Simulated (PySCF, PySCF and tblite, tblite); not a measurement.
# C₄H₁₀O₂Si₂: a path driven as rotation about a bond, and NMR exchange

Aim: the barrier and rate of rotation about a bond in C₄H₁₀O₂Si₂ (`C/C(C(=O)[SiH3])=C(\O)[SiH3]`), and what it does to NMR lines.

Programs: PySCF 2.14.0 with density-fitted response routines of our own, and tblite 0.8.0. All values are computed, except where a source is named. Atoms count from 0 throughout.

### 1 The starting structure

18 atoms, charge 0, multiplicity 1; geometry from: force field or distance geometry start.

Bonds of the start (Å): C0–C1 1.51, C0–H10 1.10, C0–H8 1.09, C0–H9 1.08, C1–C2 1.51, C1–C5 1.35, C2–O3 1.22, C2–Si4 1.88, C5–O6 1.40, C5–Si7 1.88, O6–H14 0.98, Si4–H11 1.49, Si4–H12 1.49, Si4–H13 1.48, Si7–H15 1.48, Si7–H16 1.48, Si7–H17 1.49.

### 2 GFN2-xTB relaxation, start minimum

The job: settings as JSON, then the geometry in Å.

```
{"job": {"xc": "GFN2-xTB", "basis": "xTB", "kind": "relax"}, "charge": 0, "multiplicity": 1}
C      0.812100     1.587400    -0.898300
C      0.027800     0.405900    -0.393600
C      0.801600    -0.891100    -0.306600
O      0.375600    -1.925400    -0.804000
Si     2.467400    -0.949700     0.563700
C     -1.288600     0.464000    -0.081200
O     -1.920500     1.710300    -0.193000
Si    -2.333300    -0.968900     0.545600
H      1.416700     2.027000    -0.099600
H      1.458600     1.295600    -1.717500
H      0.148400     2.374900    -1.292200
H      3.469900    -0.124900    -0.169100
H      3.015900    -2.324400     0.690000
H      2.380100    -0.382700     1.928800
H     -2.869200     1.622000     0.036100
H     -2.770500    -1.849400    -0.563100
H     -1.632200    -1.700600     1.628900
H     -3.568800    -0.363800     1.113500
```

On the command line:

```
OMP_NUM_THREADS=1 python ens_run.py task.json out
```

The driver reads the study from task.json and runs its stages one after another.

Standard output:

```text
step      E/eV     max force
  0    -685.73559    1.579
  1    -685.81984    0.614
  2    -685.84153    0.714
  3    -685.85569    0.421
  4    -685.87211    0.448
  5    -685.89524    0.411
  6    -685.91384    0.456
  7    -685.93650    0.496
  8    -685.96258    0.684
  9    -685.99680    0.669
 10    -686.03344    0.559
 11    -686.07315    0.636
 12    -686.11295    0.534
 13    -686.14813    0.858
 14    -686.16151    1.201
 15    -686.19050    0.361
 16    -686.20602    0.283
 17    -686.23200    0.334
 18    -686.24599    0.300
 19    -686.26248    0.191
 20    -686.27170    0.175
 21    -686.27919    0.200
 22    -686.28905    0.276
 23    -686.30340    0.367
 24    -686.31696    0.290
 25    -686.32589    0.188
 26    -686.33213    0.190
 27    -686.33953    0.290
 28    -686.34962    0.339
 29    -686.36008    0.243
 30    -686.36857    0.201
 31    -686.37656    0.280
 32    -686.38685    0.292
 33    -686.39954    0.295
 34    -686.41233    0.286
 35    -686.42324    0.237
 36    -686.43232    0.309
 37    -686.44151    0.264
 38    -686.45295    0.284
 39    -686.46107    0.359
 40    -686.46715    0.249
 41    -686.47254    0.224
 42    -686.47739    0.141
 43    -686.48080    0.139
 44    -686.48409    0.163
 45    -686.48883    0.201
 46    -686.49352    0.176
 47    -686.49707    0.124
 48    -686.49930    0.113
 49    -686.50118    0.100
 50    -686.50333    0.104
 51    -686.50538    0.090
 52    -686.50689    0.097
 53    -686.50812    0.094
 54    -686.50961    0.094
 55    -686.51143    0.098
 56    -686.51300    0.081
 57    -686.51405    0.073
 58    -686.51484    0.077
 59    -686.51568    0.070
 60    -686.51659    0.061
 61    -686.51742    0.062
 62    -686.51810    0.066
 63    -686.51875    0.060
 64    -686.51947    0.072
 65    -686.52022    0.065
 66    -686.52095    0.064
 67    -686.52160    0.058
 68    -686.52216    0.056
 69    -686.52263    0.047
 70    -686.52300    0.045
 71    -686.52339    0.051
 72    -686.52391    0.053
 73    -686.52450    0.062
 74    -686.52503    0.064
 75    -686.52547    0.053
 76    -686.52591    0.064
 77    -686.52644    0.076
 78    -686.52699    0.061
 79    -686.52741    0.051
 80    -686.52767    0.039
 81    -686.52785    0.034
 82    -686.52798    0.028
 83    -686.52807    0.023
 84    -686.52815    0.019
 85    -686.52823    0.020
 86    -686.52832    0.022
 87    -686.52839    0.025
 88    -686.52845    0.025
 89    -686.52850    0.021
 90    -686.52858    0.027
 91    -686.52865    0.027
 92    -686.52873    0.024
 93    -686.52880    0.029
 94    -686.52889    0.027
 95    -686.52898    0.024
 96    -686.52908    0.023
 97    -686.52917    0.024
 98    -686.52928    0.029
 99    -686.52946    0.039
100    -686.52969    0.040
101    -686.52990    0.026
102    -686.53006    0.027
103    -686.53020    0.030
104    -686.53040    0.049
105    -686.53071    0.062
106    -686.53106    0.049
107    -686.53129    0.029
108    -686.53144    0.033
109    -686.53156    0.034
110    -686.53170    0.044
111    -686.53190    0.042
112    -686.53216    0.038
113    -686.53237    0.050
114    -686.53260    0.048
115    -686.53286    0.051
116    -686.53312    0.048
117    -686.53332    0.035
118    -686.53348    0.051
119    -686.53368    0.032
120    -686.53395    0.035
121    -686.53415    0.039
122    -686.53443    0.042
123    -686.53470    0.035
124    -686.53489    0.022
125    -686.53500    0.024
126    -686.53509    0.023
127    -686.53520    0.025
128    -686.53531    0.022
129    -686.53539    0.023
130    -686.53545    0.018
131    -686.53552    0.021
132    -686.53559    0.026
133    -686.53570    0.026
134    -686.53580    0.020
135    -686.53586    0.014
136    -686.53589    0.010
137    -686.53591    0.008
138    -686.53593    0.008
139    -686.53594    0.009
140    -686.53595    0.011
141    -686.53597    0.009
142    -686.53597    0.006
143    -686.53598    0.007
144    -686.53599    0.005
145    -686.53600    0.005
146    -686.53600    0.005
147    -686.53601    0.005
148    -686.53601    0.007
149    -686.53601    0.008
150    -686.53602    0.005
151    -686.53603    0.005
152    -686.53603    0.005
153    -686.53603    0.006
154    -686.53604    0.007
155    -686.53604    0.006
156    -686.53605    0.006
157    -686.53605    0.007
158    -686.53606    0.007
159    -686.53606    0.006
160    -686.53607    0.005
161    -686.53608    0.006
162    -686.53608    0.007
163    -686.53609    0.007
164    -686.53609    0.005
165    -686.53610    0.004
166    -686.53610    0.004
167    -686.53610    0.005
168    -686.53611    0.006
169    -686.53611    0.006
170    -686.53612    0.006
171    -686.53612    0.006
172    -686.53613    0.007
173    -686.53614    0.008
174    -686.53615    0.008
175    -686.53616    0.009
176    -686.53617    0.009
177    -686.53618    0.007
178    -686.53619    0.006
179    -686.53620    0.008
180    -686.53620    0.009
181    -686.53622    0.010
182    -686.53623    0.009
183    -686.53624    0.007
184    -686.53625    0.011
185    -686.53626    0.010
186    -686.53627    0.009
187    -686.53628    0.010
188    -686.53630    0.012
189    -686.53631    0.014
190    -686.53633    0.018
191    -686.53635    0.016
192    -686.53637    0.011
193    -686.53639    0.010
194    -686.53641    0.012
195    -686.53642    0.009
196    -686.53643    0.006
197    -686.53644    0.006
198    -686.53645    0.011
199    -686.53646    0.012
200    -686.53647    0.008
201    -686.53648    0.006
202    -686.53649    0.007
203    -686.53650    0.007
204    -686.53650    0.005
205    -686.53650    0.004
206    -686.53651    0.005
207    -686.53651    0.005
208    -686.53651    0.005
209    -686.53651    0.003
210    -686.53651    0.004
211    -686.53652    0.004
212    -686.53652    0.002
```

Wall time 1.1 s (1 thread of AMD EPYC 9R45, shared host).

The energy fell by 0.801 eV, and the atoms moved 0.66 Å (root mean square).

### 3 Relaxed scan, rotation

The job: settings as JSON, then the geometry in Å.

```
{"job": {"xc": "GFN2-xTB", "basis": "xTB", "coordinate": [["t", [3, 2, 1, 0], 0.25], ["t", [3, 2, 1, 5], 0.25], ["t", [4, 2, 1, 0], 0.25], ["t", [4, 2, 1, 5], 0.25]], "kind": "drive"}, "charge": 0, "multiplicity": 1}
C      0.883224     1.732151    -0.581082
C      0.047305     0.556001    -0.180549
C      0.628805    -0.682273     0.196861
O     -0.115639    -1.640197     0.518816
Si     2.504326    -1.024119     0.266715
C     -1.314418     0.527417    -0.134713
O     -2.054424     1.586795    -0.449656
Si    -2.098890    -1.121245     0.409149
H      1.625604     1.957498     0.183255
H      1.408134     1.531168    -1.514633
H      0.244064     2.600143    -0.721868
H      3.089321    -0.718289    -1.040631
H      2.672577    -2.429758     0.615021
H      3.096651    -0.146292     1.279334
H     -2.991898     1.357732    -0.348912
H     -2.084092    -2.122724    -0.653907
H     -2.014075    -1.332942     1.851771
H     -3.535334    -0.624748     0.293372
```

Standard output:

```text
point  coordinate     E/eV
  0    -75.500     -686.48705
  1    -61.400     -686.34348
  2    -46.900     -686.11779
  3    -31.000     -685.87094
  4    -15.300     -685.75583
  5      0.000     -685.69696
  6     15.300     -685.68134
  7     30.300     -685.67732
  8     45.300     -685.68352
  9     60.100     -685.69451
 10     75.000     -685.65956
 11     90.200     -685.62828
```

Wall time 3.5 s (1 thread of AMD EPYC 9R45, shared host).

The highest point is number 11, 19.8 kcal/mol above the first.

### 4 Nudged elastic band, leg 1

Changed since step 3:

```diff
@@ -1,2 +1,2 @@
-{"job": {"xc": "GFN2-xTB", "basis": "xTB", "coordinate": [["t", [3, 2, 1, 0], 0.25], ["t", [3, 2, 1, 5], 0.25], ["t", [4, 2, 1, 0], 0.25], ["t", [4, 2, 1, 5], 0.25]], "kind": "drive"}, "charge": 0, "multiplicity": 1}
+{"job": {"xc": "GFN2-xTB", "basis": "xTB", "kind": "neb"}, "charge": 0, "multiplicity": 1}
 C      0.883224     1.732151    -0.581082
```

Standard output:

```text
image   E - E0 / eV
  0       0.0000
  1       0.1393
  2       0.5538
  3       0.8371
  4       0.8587
  5       0.8522
  6       0.8235
```

It took 1.9 s on 1 thread of AMD EPYC 9R45, shared host; peak memory 0.2 GiB.

The highest point is number 4, 19.8 kcal/mol above the first.

### 5 Saddle search, leg 1

The job: settings as JSON, then the geometry in Å.

```
{"job": {"xc": "GFN2-xTB", "basis": "xTB", "kind": "saddle"}, "charge": 0, "multiplicity": 1}
C      0.613476     1.750724    -1.376966
C      0.141499     0.552721    -0.599621
C      1.080777    -0.582923    -0.638741
O      1.527507    -1.016665    -1.684844
Si     1.883404    -1.252475     0.982604
C     -1.031058     0.534361     0.058687
O     -1.781755     1.691625     0.054100
Si    -1.890569    -1.016769     0.715297
H      1.532553     2.148355    -0.946504
H      0.826156     1.446739    -2.401600
H     -0.148212     2.524521    -1.373999
H      3.311632    -0.960870     0.868368
H      1.684120    -2.698358     1.040958
H      1.312037    -0.556268     2.135956
H     -2.603685     1.552136     0.535148
H     -2.611702    -1.651146    -0.391152
H     -0.957740    -1.944314     1.341955
H     -2.888441    -0.521395     1.680353
```

Standard output:

```text
step      E/eV     max force
  0    -685.67783   0.0222
  1    -685.67907   0.1204
  2    -685.67920   0.0338
  3    -685.68004   0.0283
  4    -685.68013   0.0550
  5    -685.67934   0.1071
  6    -685.68021   0.0292
  7    -685.68006   0.0320
  8    -685.67980   0.0341
  9    -685.67933   0.0318
 10    -685.67882   0.0488
 11    -685.67842   0.0154
 12    -685.67739   0.0396
 13    -685.67804   0.0099
 14    -685.67753   0.0134
 15    -685.67718   0.0383
 16    -685.67739   0.0044
 17    -685.67717   0.0054
 18    -685.67699   0.0059
 19    -685.67684   0.0046
 20    -685.67669   0.0130
 21    -685.67661   0.0047
 22    -685.67657   0.0112
 23    -685.67658   0.0014
lowest wavenumbers (cm-1): -81.4 28.7 89.6 101.9 136.4 145.6
```

It took 5.7 s on 1 thread of AMD EPYC 9R45, shared host; peak memory 0.2 GiB.

Point group C1; 1 imaginary mode, 81i cm⁻¹, carried by H15, H16, H17. It was not shown to link both ends.

### 6 Saddle search, leg 1

The job: settings as JSON, then the geometry in Å.

```
{"job": {"xc": "GFN2-xTB", "basis": "xTB", "kind": "saddle"}, "charge": 0, "multiplicity": 1}
C      0.636364     1.725482    -1.373702
C      0.131740     0.535088    -0.605069
C      1.055747    -0.614806    -0.645531
O      1.456942    -1.092666    -1.690015
Si     1.898747    -1.222695     0.979640
C     -1.041767     0.532054     0.050453
O     -1.777035     1.700500     0.045063
Si    -1.911753    -1.008594     0.719651
H      1.572997     2.088007    -0.949039
H      0.828829     1.423548    -2.402973
H     -0.097664     2.525168    -1.353191
H      3.325999    -0.941213     0.823899
H      1.695060    -2.663063     1.108119
H      1.354284    -0.469245     2.109443
H     -2.603703     1.573815     0.521474
H     -2.624346    -1.669301    -0.376585
H     -0.977682    -1.918242     1.371975
H     -2.922759    -0.503834     1.666387
```

Standard output:

```text
step      E/eV     max force
  0    -685.67732   0.0268
  1    -685.67909   0.0986
  2    -685.67886   0.0219
  3    -685.68001   0.0641
  4    -685.67951   0.0175
  5    -685.68010   0.0188
  6    -685.68021   0.0102
  7    -685.68005   0.0452
  8    -685.68017   0.0088
  9    -685.68005   0.0172
 10    -685.67991   0.0226
 11    -685.67972   0.0103
 12    -685.67941   0.0297
 13    -685.67961   0.0073
 14    -685.67943   0.0107
 15    -685.67926   0.0140
 16    -685.67905   0.0102
 17    -685.67858   0.0121
 18    -685.67812   0.0133
 19    -685.67779   0.0279
 20    -685.67757   0.0457
 21    -685.67735   0.0145
 22    -685.67700   0.0167
 23    -685.67671   0.0181
 24    -685.67656   0.0172
 25    -685.67653   0.0273
 26    -685.67658   0.0024
lowest wavenumbers (cm-1): -79.7 28.6 89.6 103.2 136.1 145.3
```

Wall time 6.7 s (1 thread of AMD EPYC 9R45, shared host); peak memory 0.2 GiB.

Point group C1; 1 imaginary mode, 80i cm⁻¹, carried by H15, H16, H17. It was not shown to link both ends.

[end of part 1 of 3]
